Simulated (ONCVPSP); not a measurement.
**How the qcut of the d channel shapes an ONCV potential for Xe**

One potential is built and tested. Then the qcut of the d channel is changed, to learn what it costs or gains.

Program: ONCVPSP 4.0.1. Reference atom: PBE, fully relativistic, spherical and spin-unpolarised. All values are calculated.

3 further runs of the same task are left out: 3 that didn't finish.

## Step 1: Settings

Typed settings, in words:

* element: xenon (Xe, Z = 54)
* type: optimised norm-conserving Vanderbilt (ONCV)
* frozen core: [Kr] 4d10
* valence charge: 8
* reference configuration: 5s2 5p6
* partial waves: 5s: rc 1.40 bohr, ncon 4, nbas 7, qcut 4.5 1/bohr, 3 projectors, debl 2.9 Ha; 5p: rc 2.00 bohr, ncon 3, nbas 6, qcut 3.5 1/bohr, 3 projectors, debl 2.7 Ha; d scattering state at 0.29 Ha: rc 1.80 bohr, ncon 4, nbas 7, qcut 5.8 1/bohr, 2 projectors, debl 1.7 Ha
* local potential: polynomial inside 1.30 bohr (lpopt 5, dvloc0 4 Ha)
* core correction: Teter function fitted to the true core (icmod 2), fcfact 0.6

The outer shells as boxes (Hund's rule for the drawing; the calculation is spin-unpolarised):

```
[Kr] core
4d [↑↓][↑↓][↑↓][↑↓][↑↓]
5s [↑↓]
5p [↑↓][↑↓][↑↓]
```

The nodes and maxima of the atom's own shells, from an earlier all-electron run, set the scale for the radii.

All-electron outer shells of the reference configuration (PBE, scalar-relativistic, ld1.x):

```
shell  level (eV)  outermost node (bohr)  outermost maximum (bohr)
   4p     -141.27                   0.36                      0.69
   4d      -59.38                   0.34                      0.75
   5s      -19.74                   0.85                      1.63
   5p       -8.23                   0.92                      1.91
```

## Step 2: The first potential

Contents of Xe.dat:

```
# ATOM AND REFERENCE CONFIGURATION
# atsym  z   nc   nv     iexc    psfile
  Xe 54.00    9    2        4      upf
#
#   n    l    f
    1    0    2.00
    2    0    2.00
    2    1    6.00
    3    0    2.00
    3    1    6.00
    3    2   10.00
    4    0    2.00
    4    1    6.00
    4    2   10.00
    5    0    2.00
    5    1    6.00
#
# PSEUDOPOTENTIAL AND OPTIMIZATION
# lmax
    2
#
#   l,   rc,      ep,       ncon, nbas, qcut
    0    1.40    0.00    4    7    4.50
    1    2.00    0.00    3    6    3.50
    2    1.80    0.29    4    7    5.80
#
# LOCAL POTENTIAL
# lloc, lpopt,  rc(5),   dvloc0
    4    5    1.30    4.00
#
# VANDERBILT-KLEINMAN-BYLANDER PROJECTORs
# l, nproj, debl
    0    3    2.90
    1    3    2.70
    2    2    1.70
#
# MODEL CORE CHARGE
# icmod, fcfact, rcfact
    2    0.60    1.05
#
# LOG DERIVATIVE ANALYSIS
# epsh1, epsh2, depsh
   -2.00    5.00    0.02
#
# OUTPUT GRID
# rlmax, drl
    6.00    0.01
#
# TEST CONFIGURATIONS
# ncnf
    4
# nvcnf
#   n    l    f
    2
    5    0    2.00
    5    1    5.00
#
    2
    5    0    2.00
    5    1    4.00
#
    2
    5    0    2.00
    5    1    3.00
#
    2
    5    0    2.00
    5    1    5.50
#
```

On the command line:

```bash
$ oncvpspr.x < Xe.dat > Xe.out
```

The output, Xe.out (without the consistency checks and plot data):

```text
ONCVPSP  (Optimized Norm-Conservinng Vanderbilt PSeudopotential)
relativistic version 4.0.1

#   n    l    f        energy (Ha)
    1    0    2.00    -1.2622367D+03
    2    0    2.00    -1.9637035D+02
    2    1    6.00    -1.7255268D+02    -1.8448282D+02
    3    0    2.00    -4.0166366D+01
    3    1    6.00    -3.2961511D+01    -3.5227466D+01
    3    2   10.00    -2.3796395D+01    -2.4275243D+01
    4    0    2.00    -7.2484930D+00
    4    1    6.00    -5.0487173D+00    -5.5004627D+00
    4    2   10.00    -2.1500209D+00    -2.2229534D+00
    5    0    2.00    -7.2453048D-01
    5    1    6.00    -2.8864903D-01    -3.3389696D-01

Reference configufation results
  iterations    21
  all-electron total energy (Ha)   -7.45027001D+03

Begin loop to  construct optimized pseudo wave functions
and semi-local pseudopoentials for all angular momenta

   Wellstate for l =  0  n =  7 kap= -1
     eigenvalue =   2.1755
     asymptotic potential =   2.6755
     half-point radius =  3.6204

   Wellstate for l =  0  n =  8 kap= -1
     eigenvalue =   5.0755
     asymptotic potential =   5.5755
     half-point radius =  3.2758

Calculating optimized projector #   1

 for l=   0

    Fraction of norm inside rc  0.221335
    Optimizing pswf for qcut=   4.51 a_B^-1,  ecut=  10.17 Ha
    Residual kinetic energy error=  1.13D-02 Ha

    Energy error per electron        Cutoff
         Ha          eV             Ha
         0.01000     0.27211       12.97
         0.00100     0.02721       57.56
         0.00010     0.00272       71.44

Calculating optimized projector #   2

 for l=   0

    Fraction of norm inside rc  0.073179
    Optimizing pswf for qcut=   4.51 a_B^-1,  ecut=  10.17 Ha
    Residual kinetic energy error=  3.55D-03 Ha

    Energy error per electron        Cutoff
         Ha          eV             Ha
         0.01000     0.27211        8.99
         0.00100     0.02721       11.57
         0.00010     0.00272       36.16
         0.00001     0.00027       90.21

Calculating optimized projector #   3

 for l=   0

    Fraction of norm inside rc  0.056119
    Optimizing pswf for qcut=   4.51 a_B^-1,  ecut=  10.17 Ha
    Residual kinetic energy error=  5.95D-02 Ha

    Energy error per electron        Cutoff
         Ha          eV             Ha
         0.01000     0.27211       12.06
         0.00100     0.02721       24.32
         0.00010     0.00272       61.66
         0.00001     0.00027      115.07

   Wellstate for l =  1  n =  7 kap= -2
     eigenvalue =   2.4114
     asymptotic potential =   2.9114
     half-point radius =  3.8231

   Wellstate for l =  1  n =  8 kap= -2
     eigenvalue =   5.1114
     asymptotic potential =   5.6114
     half-point radius =  3.5618

Calculating optimized projector #   1

 for l=   1

    Fraction of norm inside rc  0.389228
    Optimizing pswf for qcut=   3.50 a_B^-1,  ecut=   6.14 Ha
    Residual kinetic energy error=  2.67D-03 Ha

    Energy error per electron        Cutoff
         Ha          eV             Ha
         0.01000     0.27211        2.66
         0.00100     0.02721       12.49
         0.00010     0.00272       28.07
         0.00001     0.00027       56.84

Calculating optimized projector #   2

 for l=   1

    Fraction of norm inside rc  0.116010
    Optimizing pswf for qcut=   3.50 a_B^-1,  ecut=   6.14 Ha
    Residual kinetic energy error=  2.93D-02 Ha

    Energy error per electron        Cutoff
         Ha          eV             Ha
         0.01000     0.27211        7.62
         0.00100     0.02721       17.75
         0.00010     0.00272       32.86
         0.00001     0.00027       39.55

Calculating optimized projector #   3

 for l=   1

    Fraction of norm inside rc  0.113135
    Optimizing pswf for qcut=   3.50 a_B^-1,  ecut=   6.14 Ha
    Residual kinetic energy error=  1.19D-01 Ha

    Energy error per electron        Cutoff
         Ha          eV             Ha
         0.01000     0.27211       13.98
         0.00100     0.02721       35.59
         0.00010     0.00272       57.89
         0.00001     0.00027       98.73

   Wellstate for l =  1  n =  7 kap=  1
     eigenvalue =   2.3661

   Wellstate for l =  1  n =  8 kap=  1
     eigenvalue =   5.0783

Calculating optimized projector #   1

 for l=   1

    Fraction of norm inside rc  0.442884
    Optimizing pswf for qcut=   3.50 a_B^-1,  ecut=   6.14 Ha
    Residual kinetic energy error=  2.66D-03 Ha

    Energy error per electron        Cutoff
         Ha          eV             Ha
         0.01000     0.27211        2.70
         0.00100     0.02721       13.15
         0.00010     0.00272       29.33
         0.00001     0.00027       59.04

Calculating optimized projector #   2

 for l=   1

    Fraction of norm inside rc  0.117695
    Optimizing pswf for qcut=   3.50 a_B^-1,  ecut=   6.14 Ha
    Residual kinetic energy error=  2.59D-02 Ha

    Energy error per electron        Cutoff
         Ha          eV             Ha
         0.01000     0.27211        7.63
         0.00100     0.02721       18.68
         0.00010     0.00272       33.98
         0.00001     0.00027       40.20

Calculating optimized projector #   3

 for l=   1

    Fraction of norm inside rc  0.121089
    Optimizing pswf for qcut=   3.50 a_B^-1,  ecut=   6.14 Ha
    Residual kinetic energy error=  1.26D-01 Ha

    Energy error per electron        Cutoff
         Ha          eV             Ha
         0.01000     0.27211       12.20
         0.00100     0.02721       31.18
         0.00010     0.00272       54.30
         0.00001     0.00027       92.97

   Wellstate for l =  2  n =  5 kap= -3
     eigenvalue =   0.2900
     asymptotic potential =   0.7900
     half-point radius =  4.1931

   Wellstate for l =  2  n =  6 kap= -3
     eigenvalue =   1.9900
     asymptotic potential =   2.4900
     half-point radius =  3.3118

Calculating optimized projector #   1

 for l=   2

    Fraction of norm inside rc  0.106903
    Optimizing pswf for qcut=   5.81 a_B^-1,  ecut=  16.86 Ha
    Residual kinetic energy error=  3.18D-03 Ha

    Energy error per electron        Cutoff
         Ha          eV             Ha
         0.01000     0.27211       13.24
         0.00100     0.02721       38.99
         0.00010     0.00272       53.68
         0.00001     0.00027       75.72

Calculating optimized projector #   2

 for l=   2

    Fraction of norm inside rc  0.204085
    Optimizing pswf for qcut=   5.81 a_B^-1,  ecut=  16.86 Ha
    Residual kinetic energy error=  2.83D-02 Ha

    Energy error per electron        Cutoff
         Ha          eV             Ha
         0.01000     0.27211       24.14
         0.00100     0.02721       67.71
         0.00010     0.00272       77.93
         0.00001     0.00027      118.81

   Wellstate for l =  2  n =  5 kap=  2
     eigenvalue =   0.2900

   Wellstate for l =  2  n =  6 kap=  2
     eigenvalue =   1.9842

Calculating optimized projector #   1

 for l=   2

    Fraction of norm inside rc  0.110892
    Optimizing pswf for qcut=   5.81 a_B^-1,  ecut=  16.86 Ha
    Residual kinetic energy error=  2.75D-03 Ha

    Energy error per electron        Cutoff
         Ha          eV             Ha
         0.01000     0.27211       12.75
         0.00100     0.02721       31.49
         0.00010     0.00272       53.18
         0.00001     0.00027       74.68

Calculating optimized projector #   2

 for l=   2

    Fraction of norm inside rc  0.207813
    Optimizing pswf for qcut=   5.81 a_B^-1,  ecut=  16.86 Ha
    Residual kinetic energy error=  3.00D-02 Ha

    Energy error per electron        Cutoff
         Ha          eV             Ha
         0.01000     0.27211       24.31
         0.00100     0.02721       67.70
         0.00010     0.00272       77.88
         0.00001     0.00027      118.38

Construct Vanderbilt / Kleinmman-Bylander projectors

B matrix Hermiticity error, ll=  0  kap= -1
   1   2   -2.5401D-04
   1   3    5.2268D-04
   2   3    1.7744D-04

  Orthonormal projector coefficients -1.2326E+01  1.0350E+01  5.1892E+00

B matrix Hermiticity error, ll=  1  kap= -2
   1   2   -2.0494D-04
   1   3    3.2328D-04
   2   3    1.8894D-04

  Orthonormal projector coefficients  8.6192E+00  3.2148E+00  7.8014E-01

B matrix Hermiticity error, ll=  1  kap=  1
   1   2   -2.1897D-04
   1   3    3.4198D-04
   2   3    1.9700D-04

  Orthonormal projector coefficients  8.3349E+00  3.3648E+00  9.4235E-01

B matrix Hermiticity error, ll=  2  kap= -3
   1   2    1.1095D-04

  Orthonormal projector coefficients -1.0403E+01  2.1412E+00

B matrix Hermiticity error, ll=  2  kap=  2
   1   2    1.1223D-04

  Orthonormal projector coefficients -1.0571E+01  2.0675E+00

 Orthonormal scalar projector coefficients, l =  1
  8.4820E+00  3.2284E+00  8.3303E-01  7.7893E-02  1.9793E-03  8.5336E-05

 Orthonormal spin-orbit projector coefficients, l =  1
 -1.0385E+00  9.1105E-01  1.9846E-01 -1.2289E-01  3.6082E-02 -2.8838E-03

 Orthonormal scalar projector coefficients, l =  2
 -1.0468E+01  2.1111E+00 -1.8272E-03  1.8321E-04

 Orthonormal spin-orbit projector coefficients, l =  2
  1.7038E-01 -9.3023E-02  2.7206E-02 -7.6254E-03

Model core correction analysis
  based on d2Exc/dn_idn_j

d2excae - all-electron derivatives

   -1.919523D-02   -1.508139D-02
   -1.508149D-02   -1.480767D-02

d2excps - pseudofunction derivatives with no core correction

   -3.048265D-02   -2.250643D-02
   -2.250755D-02   -2.083344D-02

rms 2nd derivative error    8.276372E-03

amplitude prefactor, scale prefactor
   19.8792    1.0777

d2excps - pseudofunction derivatives with core correction

   -2.426858D-02   -1.949905D-02
   -1.949918D-02   -1.963657D-02

rms 2nd derivative error    4.692780E-03

Pseudoatom total energy  -15.735889

Diagnostic tests using Vanderbilt-Kleinman-Bylander pseudopotentials
  relativistic with J = L +/- 1/2 projectors

   l  kap   rcore       rmatch      e in        delta e    norm test   slope test

   0  -1   1.4026516   1.4452391  -0.7245305   0.0000035   1.0000752   1.0000473
run_diag_r: lschvkbbe ERROR   2   0  -1  60  2.17546953E+00  1.90792258E+00
   0  -1   1.4026516   1.4452391   2.1754695  -0.2675470   0.1414262   0.1711621
run_diag_r: lschvkbbe ERROR   3   0  -1  60  5.07546952E+00  4.51792257E+00
   0  -1   1.4026516   1.4452391   5.0754695  -0.5575470   0.0708548   0.3239259

   1  -2   2.0083003   2.0692766  -0.2886490   0.0000434   1.0000708   1.0008785
   1   1   2.0083003   2.0692766  -0.3338970   0.0000552   1.0000778   1.0005329
   1  -2   2.0083003   2.0692766   2.4113510  -0.0000355   1.0003018   1.0003018
   1   1   2.0083003   2.0692766   2.3783319  -0.0000168   1.0002821   1.0002821
   1  -2   2.0083003   2.0692766   5.1113510   0.0005273   1.0002249   1.0002249
   1   1   2.0083003   2.0692766   5.0762021   0.0004508   1.0002722   1.0002722

   2  -3   1.8032876   1.8580393   0.2900000   0.0000153   1.0003053   1.0003053
   2   2   1.8032876   1.8580393   0.2841948   0.0000215   1.0003004   1.0003004
run_diag_r: lschvkbbe ERROR   2   2  -3  60  1.99000000E+00  1.74100000E+00
   2  -3   1.8032876   1.8580393   1.9900000  -0.2490000   0.2557268   0.3926634
run_diag_r: lschvkbbe ERROR   2   2   2  60  1.97949452E+00  1.73154507E+00
   2   2   1.8032876   1.8580393   1.9794945  -0.2479495   0.2652181   0.4011212

Diagnostic tests using Vanderbilt-Kleinman-Bylander pseudopotentials
  relativistic with scalar and spin-orbit non-local projectors

   l  kap   rcore       rmatch      e in        delta e    norm test   slope test

   0  -1   1.4026516   1.4452391  -0.7245305   0.0000035   1.0000752   1.0000473
run_diag_r: lschvkbbe ERROR   2   0  -1  60  2.17546953E+00  1.90792258E+00
   0  -1   1.4026516   1.4452391   2.1754695  -0.2675470   0.1414262   0.1711621
run_diag_r: lschvkbbe ERROR   3   0  -1  60  5.07546952E+00  4.51792257E+00
   0  -1   1.4026516   1.4452391   5.0754695  -0.5575470   0.0708548   0.3239259

   1  -2   2.0083003   2.0692766  -0.2886490  -0.0002037   0.9998935   0.9966374
   1   1   2.0083003   2.0692766  -0.3338970  -0.0002120   0.9999379   0.9981048
   1  -2   2.0083003   2.0692766   2.4113510  -0.0000520   1.0002571   1.0002571
   1   1   2.0083003   2.0692766   2.3783319  -0.0000185   1.0002689   1.0002689
   1  -2   2.0083003   2.0692766   5.1113510   0.0002462   1.0002854   1.0002854
   1   1   2.0083003   2.0692766   5.0762021   0.0001218   1.0003266   1.0003266

   2  -3   1.8032876   1.8580393   0.2900000   0.0000319   1.0003070   1.0003070
   2   2   1.8032876   1.8580393   0.2841948   0.0000364   1.0003011   1.0003011
run_diag_r: lschvkbbe ERROR   2   2  -3  60  1.99000000E+00  1.74100000E+00
   2  -3   1.8032876   1.8580393   1.9900000  -0.2490000   0.2556361   0.3925466
run_diag_r: lschvkbbe ERROR   2   2   2  60  1.97949452E+00  1.73154507E+00
   2   2   1.8032876   1.8580393   1.9794945  -0.2479495   0.2651266   0.4010056

Ghost test for J = L + 1/2

 Testing for bound ghosts
   n   l    E NL Schr. Eq   E Basis Diag.   E Cutoff

       0                       -7.307839    131.89  WARNING - GHOST(-)
   1   0       -0.724527       -0.713969    131.89

   2   1       -0.288606       -0.285351     54.85

       2                       -1.533444     78.34  WARNING - GHOST(-)

 Testing for highly-localized positive-energy ghosts
       l    <radius>/rc     E Basis Diag.   E Cutoff

       1        0.654640        9.174094     54.85  WARNING - GHOST(+)

Ghost test for J = L - 1/2

 Testing for bound ghosts
   n   l    E NL Schr. Eq   E Basis Diag.   E Cutoff

       0                       -7.307839    131.89  WARNING - GHOST(-)
   1   0       -0.724527       -0.713969    131.89

   2   1       -0.333842       -0.331721     54.85

       2                       -1.528820     78.34  WARNING - GHOST(-)

 Testing for highly-localized positive-energy ghosts
       l    <radius>/rc     E Basis Diag.   E Cutoff

       1        0.831678        9.816097     54.85  WARNING - GHOST(+)

Test configuration 0

   n   l kap    f        eae           eps        diff
   1   0  -1  2.0000-1262.23667601
   2   0  -1  2.0000 -196.37034701
   2   1  -2  4.0000 -172.55268427
   2   1   1  2.0000 -184.48281684
   3   0  -1  2.0000  -40.16636622
   3   1  -2  4.0000  -32.96151107
   3   1   1  2.0000  -35.22746554
   3   2  -3  6.0000  -23.79639509
   3   2   2  4.0000  -24.27524325
   4   0  -1  2.0000   -7.24849303
   4   1  -2  4.0000   -5.04871728
   4   1   1  2.0000   -5.50046266
   4   2  -3  6.0000   -2.15002090
   4   2   2  4.0000   -2.22295342
   5   0  -1  2.0000   -0.72453048   -0.72452702    3.46E-06
   5   1  -2  4.0000   -0.28864903   -0.28860561    4.34E-05
   5   1   1  2.0000   -0.33389696   -0.33384173    5.52E-05

    Total energies and differences
      AE_ref= -7.45027001E+03  AE_tst= -7.45027001E+03  dif=  0.00E+00
      PS_ref= -1.57358894E+01  PS_tst= -1.57358894E+01  dif= -2.13E-14
      PSP excitation error=  2.13E-14

Test configuration 1

   n   l kap    f        eae           eps        diff
   1   0  -1  2.0000-1262.61182363
   2   0  -1  2.0000 -196.74363987
   2   1  -2  4.0000 -172.92617038
   2   1   1  2.0000 -184.85639600
   3   0  -1  2.0000  -40.53856877
   3   1  -2  4.0000  -33.33371468
   3   1   1  2.0000  -35.59972911
   3   2  -3  6.0000  -24.16864571
   3   2   2  4.0000  -24.64751209
   4   0  -1  2.0000   -7.61854236
   4   1  -2  4.0000   -5.41846881
   4   1   1  2.0000   -5.87036246
   4   2  -3  6.0000   -2.51879872
   4   2   2  4.0000   -2.59183278
   5   0  -1  2.0000   -1.06749532   -1.06769298   -1.98E-04
   5   1  -2  3.3333   -0.60915790   -0.60915361    4.28E-06
   5   1   1  1.6667   -0.65991798   -0.65997798   -6.00E-05

    Total energies and differences
      AE_ref= -7.45027001E+03  AE_tst= -7.44980807E+03  dif=  4.62E-01
      PS_ref= -1.57358894E+01  PS_tst= -1.52739859E+01  dif=  4.62E-01
      PSP excitation error=  2.91E-05

Test configuration 2

   n   l kap    f        eae           eps        diff
   1   0  -1  2.0000-1263.03628753
   2   0  -1  2.0000 -197.16478100
   2   1  -2  4.0000 -173.34764640
   2   1   1  2.0000 -185.27803653
   3   0  -1  2.0000  -40.95772213
   3   1  -2  4.0000  -33.75286700
   3   1   1  2.0000  -36.01899328
   3   2  -3  6.0000  -24.58789443
   3   2   2  4.0000  -25.06679460
   4   0  -1  2.0000   -8.03368358
   4   1  -2  4.0000   -5.83302348
   4   1   1  2.0000   -6.28520502
   4   2  -3  6.0000   -2.93156796
   4   2   2  4.0000   -3.00478351
   5   0  -1  2.0000   -1.44321266   -1.44399497   -7.82E-04
   5   1  -2  2.6667   -0.96091934   -0.96119447   -2.75E-04
   5   1   1  1.3333   -1.01746851   -1.01797865   -5.10E-04

    Total energies and differences
      AE_ref= -7.45027001E+03  AE_tst= -7.44900746E+03  dif=  1.26E+00
      PS_ref= -1.57358894E+01  PS_tst= -1.44732147E+01  dif=  1.26E+00
      PSP excitation error= -1.24E-04

Test configuration 3

   n   l kap    f        eae           eps        diff
   1   0  -1  2.0000-1263.50341928
   2   0  -1  2.0000 -197.62695363
   2   1  -2  4.0000 -173.81031007
   2   1   1  2.0000 -185.74094414
   3   0  -1  2.0000  -41.41689152
   3   1  -2  4.0000  -34.21203240
   3   1   1  2.0000  -36.47832954
   3   2  -3  6.0000  -25.04721461
   3   2   2  4.0000  -25.52616623
   4   0  -1  2.0000   -8.48673748
   4   1  -2  4.0000   -6.28515592
   4   1   1  2.0000   -6.73778645
   4   2  -3  6.0000   -3.38101460
   4   2   2  4.0000   -3.45449893
   5   0  -1  2.0000   -1.84485963   -1.84686590   -2.01E-03
   5   1  -2  2.0000   -1.33766861   -1.33871542   -1.05E-03
   5   1   1  1.0000   -1.40027040   -1.40185091   -1.58E-03

    Total energies and differences
      AE_ref= -7.45027001E+03  AE_tst= -7.44784020E+03  dif=  2.43E+00
      PS_ref= -1.57358894E+01  PS_tst= -1.33052256E+01  dif=  2.43E+00
      PSP excitation error= -8.54E-04

Test configuration 4

   n   l kap    f        eae           eps        diff
   1   0  -1  2.0000-1262.41749914
   2   0  -1  2.0000 -196.55041408
   2   1  -2  4.0000 -172.73283126
   2   1   1  2.0000 -184.66300199
   3   0  -1  2.0000  -40.34599212
   3   1  -2  4.0000  -33.14113770
   3   1   1  2.0000  -35.40711615
   3   2  -3  6.0000  -23.97603965
   3   2   2  4.0000  -24.45489513
   4   0  -1  2.0000   -7.42725735
   4   1  -2  4.0000   -5.22736565
   4   1   1  2.0000   -5.67916918
   4   2  -3  6.0000   -2.32827729
   4   2   2  4.0000   -2.40125115
   5   0  -1  2.0000   -0.89132676   -0.89138922   -6.25E-05
   5   1  -2  3.6667   -0.44446195   -0.44442004    4.19E-05
   5   1   1  1.8333   -0.49242955   -0.49240410    2.55E-05

    Total energies and differences
      AE_ref= -7.45027001E+03  AE_tst= -7.45007936E+03  dif=  1.91E-01
      PS_ref= -1.57358894E+01  PS_tst= -1.55452668E+01  dif=  1.91E-01
      PSP excitation error=  2.22E-05
```

Wall time 7 s (1 thread, shared host).

Densities times 4π (e/bohr³); a dash where the program caps the true core:

```tsv
r (bohr)	pseudo valence	true core	model core
0.100	0.08286	–	34.02
0.300	0.1407	–	30.52
0.500	0.3596	–	24.51
0.700	0.7273	–	17.54
0.900	1.05	26.5	11.09
1.100	1.331	9.674	6.113
1.300	1.597	3.31	2.882
1.500	1.67	1.126	1.124
1.700	1.538	0.388	0.3423
1.900	1.269	0.1363	0.07192
2.100	0.9578	0.04868	0.00717
2.300	0.692	0.01765	4.251e-06
2.500	0.487	0.006487	0.0006959
```

## Step 3: The configuration tests of the same run

Energies count from the reference configuration 5s2 5p6; the error is all-electron less pseudo.

| valence configuration | charge | ΔE all-electron (eV) | error AE − PS (meV) |
| --- | --- | --- | --- |
| 5s2 5p5 | +1 | 12.570 | +0.8 |
| 5s2 5p4 | +2 | 34.356 | -3.4 |
| 5s2 5p3 | +3 | 66.118 | -23 |
| 5s2 5p5.5 | +0.5 | 5.188 | +0.6 |

(Continued in part 2 of 3.)
